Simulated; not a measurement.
## CH₅FOSn, SMILES O[CH2][SnH2][F]: vertical spin-state energies, step by step

Computed with the program's Python interface.

The script reads `ch5fosn.xyz`:
```text
9

O    -0.33660    1.62250   -0.64630
C     0.59490    0.69440   -0.44220
Sn   -0.24570   -0.93300    0.68220
F    -1.59970   -1.73620   -0.29770
H    -1.05190    1.24310   -1.27820
H     1.43390    1.16480    0.13070
H     1.02060    0.32330   -1.40650
H     1.07700   -2.10900    0.97020
H    -0.80400   -0.31630    2.27070
```

The cells in order, each with its output:

**Cell 1**
```python
import dft as az
```

**Cell 2**
```python
geometry = az.Crystal.molecule_from_extxyz('ch5fosn.xyz')
```

**Cell 3**
```python
setup = geometry.calculation().basis(gaussian='def2-SVPD').functional('pbe0')
found = {}
for unpaired in [0, 2]:
    report = setup.spin('collinear', total=unpaired).run(threads=1, pin='off').report
    s = unpaired / 2
    found[unpaired] = report['free_energy_ev']
    print(f'2S+1 = {unpaired + 1}: E = {found[unpaired]:.5f} eV, <S^2> = {abs(report["mean_field"]["state"]["spin_squared"]):.3f} (pure state {s * (s + 1):.2f})')
lowest = min(found, key=found.get)
for unpaired, e in found.items():
    print(f'multiplicity {unpaired + 1}: {23.060548 * (e - found[lowest]):.1f} kcal/mol above the lowest')
```
Output:
```text
2S+1 = 1: E = -11702.99903 eV, <S^2> = 0.000 (pure state 0.00)
2S+1 = 3: E = -11698.36336 eV, <S^2> = 2.005 (pure state 2.00)
multiplicity 1: 0.0 kcal/mol above the lowest
multiplicity 3: 106.9 kcal/mol above the lowest
```

In order: multiplicity 1 (+0.00 eV) and multiplicity 3 (+4.64 eV), all at the one geometry.

Caveats:
- Total energies depend on the basis set; only differences at equal settings carry meaning.
- The geometry is a force-field or estimated start, not a minimum of this method, and the basis set is short of its limit. All parts are taken at fixed geometry, without zero-point energy.
- def2 sets replace the cores of elements past krypton by effective core potentials.
- Spin-orbit coupling, which mixes and shifts the spin states of heavy atoms, is left out.
- Run time: 21 s on 1 thread of Arm Neoverse V2, on a shared host, peak memory 0.44 GiB.
